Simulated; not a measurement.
# ZnNi: response to a displaced atom

ZnNi is deformed so: atom 1 (Zn) moved by (0.115, 0.115, 0.115) Å. What stress and forces result, by LAPW, PAW and all-electron datasets made for the crystal?

Program: an electronic-structure code. Level of theory: DFT PBE, scalar-relativistic. These are calculated values, not measurements.

**1. Starting point**

Symmetry: Pm-3m, No. 221, cubic system. Conventional cell: a = 2.908 Å, b = 2.908 Å, c = 2.908 Å, α = 90.00°, β = 90.00°, γ = 90.00°. Zn (site symmetry m-3m) is surrounded by 8 Ni at 2.52 Å. Ni (site symmetry m-3m) is surrounded by 8 Zn at 2.52 Å.

Structure file:

```cif
data_structure
_symmetry_space_group_name_H-M 'Pm-3m'
_symmetry_Int_Tables_number 221
_cell_length_a 2.9083
_cell_length_b 2.9083
_cell_length_c 2.9083
_cell_angle_alpha 90.000
_cell_angle_beta 90.000
_cell_angle_gamma 90.000
_cell_volume 24.60
loop_
_atom_site_label
_atom_site_type_symbol
_atom_site_symmetry_multiplicity
_atom_site_Wyckoff_symbol
_atom_site_fract_x
_atom_site_fract_y
_atom_site_fract_z
_atom_site_occupancy
Zn1 Zn 1 b 0.50000 0.50000 0.50000 1
Ni1 Ni 1 a 0.00000 0.00000 0.00000 1
```

The file gives the conventional cell by its symmetry; the runs use the cell typed in the input.

Atoms are numbered in the order of the input: Zn1, Ni2.

**2. The deformed structure**

Space group Pm-3m before, R3m after.

**3. Full-potential LAPW**

File input.yaml:

```yaml
crystal:
  lattice:
    - [2.9083, 0.0, 0.0]
    - [0.0, 2.9083, 0.0]
    - [0.0, 0.0, 2.9083]
  atoms:
    - { symbol: Zn, position: [0.5397036069, 0.5397036069, 0.5397036069] }
    - { symbol: Ni, position: [0.0, 0.0, 0.0], spin: 1.5 }
magnetization:
  spin_polarized: true
kpoints:
  mp_grid: { grid: [13, 13, 13] }
scf:
  occupations: { method: fermi_dirac, width: 0.08 }
hamiltonian:
  xc: pbe
  pseudopotentials: { kind: all_electron, lapw: { basis_error: 0.00025 } }
output:
  forces: true
  stress: true
  eigenvalues: true
```

**4. Frozen-core PAW**

Changes to input.yaml since step 3:

```diff
@@ -16,3 +16,3 @@
   xc: pbe
-  pseudopotentials: { kind: all_electron, lapw: { basis_error: 0.00025 } }
+  pseudopotentials: { kind: paw }
 output:
@@ -21 +21,2 @@
   eigenvalues: true
+  efg: { contact_densities: true }
```

**5. Datasets made for this crystal**

Changes to input.yaml since step 4:

```diff
@@ -16,3 +16,3 @@
   xc: pbe
-  pseudopotentials: { kind: paw }
+  pseudopotentials: { kind: all_electron, datasets: crystal }
 output:
```

(Steps that only read results are left out.)

Before running it: what results should come out? Wanted: pressure; largest shear or deviatoric stress; force on Zn1 along the move.

As calculated:

| quantity | value |
| --- | --- |
| pressure | LAPW 0.26, PAW 0.26, crystal datasets 0.26 GPa |
| largest shear or deviatoric stress (LAPW) | 1.88 GPa |
| force on Zn1 along the move | -1.278 eV/Å |

**Reading.** Zn1 feels a force against its move, a stiffness of 6.39 eV/Å² with all periodic images moving together. No run of the undeformed cell stands beside it, so the pressure holds what the given cell had before the change. PAW: stress within 0.01 GPa of LAPW, forces within 1 meV/Å. Crystal datasets: stress within 0.01 GPa of LAPW, forces within 1 meV/Å.

Cost: 3 timed runs behind this (inputs of 2 atoms) took 31 s to 4.2 min of wall time each, on one thread (processor not recorded). The program was a development build.
